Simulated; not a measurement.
# V: a trial structure relaxed

Aim: relax V from this start, grey arsenic (A7) type (R-3m, No. 166), and see where it ends.

Computed with an electronic-structure code (DFT r2SCAN, scalar-relativistic, plane waves, PAW, unless a step's input says otherwise).

## Step 1: The structure to begin with

The structure is trigonal, space group R-3m (No. 166). The conventional cell has a = 3.305 Å, b = 3.305 Å, c = 9.194 Å, α = 90.00°, β = 90.00°, γ = 120.00°. Around V (site symmetry 3m) lie 3 V at 2.21 Å.

Structure file:

```
CELL_PARAMETERS angstrom
1.65270 0.95419 3.06473
-1.65270 0.95419 3.06473
0.00000 -1.90837 3.06473
ATOMIC_POSITIONS crystal
V 0.22754 0.22754 0.22754
V 0.77246 0.77246 0.77246
```

## Step 2: A first look at the start

Input file input.yaml:

```yaml
crystal:
  lattice:
    - [1.6526984278, 0.9541858822, 3.0647310873]
    - [-1.6526984278, 0.9541858822, 3.0647310873]
    - [0.0, -1.9083717644, 3.0647310873]
  atoms:
    - { symbol: V, position: [0.22754, 0.22754, 0.22754], spin: 2.0 }
    - { symbol: V, position: [0.77246, 0.77246, 0.77246], spin: 2.0 }
basis:
  ecutwfc: 500
kpoints:
  mp_grid: { grid: [6, 6, 6] }
hamiltonian:
  xc: r2scan
scf:
  occupations: { method: gaussian, width: 0.1 }
  lower_state_search: "off"
output:
  forces: true
  stress: true
  eigenvalues: true
  populations: true
magnetization:
  spin_polarized: true
```

Log, shortened:

```text
Warning: RAYON_NUM_THREADS=1 ignored (pool sized by the plan → 1); use --threads N
[...]
Pseudopotentials: kind: paw
Pseudopotential: V, paw, valence charge 13, recommended cutoff 500 eV (meta_gga), V.paw
Functional definition: r2SCAN
[...]
Crystal: 2 atoms, lattice volume = 28.998 Å³
Basis set: ecut = 500 eV, 725 PW (Γ), exchange–correlation on 108×108×108 points (64 copies of the dense FFT grid, shifted against one another)
Bands: 19, of which v1, the nominal top of the filled ones, is band 13 counted from 1 (12 counted from 0)
Symmetry: 12 space group operations
Space group: R-3m (ITA 166), of the structure as read, at distance tolerance 3.1e-5 Å
[...]
--- Forces (eV/Å), atoms counted from 1 ---
  atom   1  V      0.00000000     0.00000000     3.94599014
  atom   2  V     -0.00000000    -0.00000000    -3.94599014
[...]
--- Stress (GPa, compression-positive) ---
        0.540791       0.000000       0.000000
        0.000000       0.540791       0.000000
        0.000000       0.000000      11.715804
  P = ⅓ Tr σ = 4.2658 GPa (42.658 kbar)
--- Band table (eV; the first three rows and the last of 64) ---
  k-point 0 ↑: bands = ["-51.4439", "-50.6691", "-24.3899", "-24.3899", "-24.2302", "-23.4260", "-23.2558", "-23.2558", "8.5212", "12.8550", "12.8550", "12.9558", "13.2472", "13.2472", "17.7664", "19.1232", "19.1232", "19.9272", "19.9272"]
[...]
--- Löwdin populations: 2 sites ---
  site symbol       q [e]    m [muB]
     0      V     12.8726     0.5716
     1      V     12.8726     0.5716
  spilling = 0.009800 (of n_electrons = 26.000000)
```

It took 12 s on 1 thread of an x86-64 CPU, shared host; peak memory 0.45 GiB.

Per atom:

```tsv
atom	moment in the atom's sphere (μB)	Löwdin electrons
V1	0.45	12.87
V2	0.45	12.87
```

The Löwdin counts miss 0.25 of the 26 electrons, which the atomic orbitals do not span, so they are no charges.

The probe gives pressure 4.3 GPa, largest force 3.95 eV/Å, gap on this mesh none (metal). Stress or forces are large, so a loose relaxation on a coarse mesh comes first.

[end of part 1 of 4]
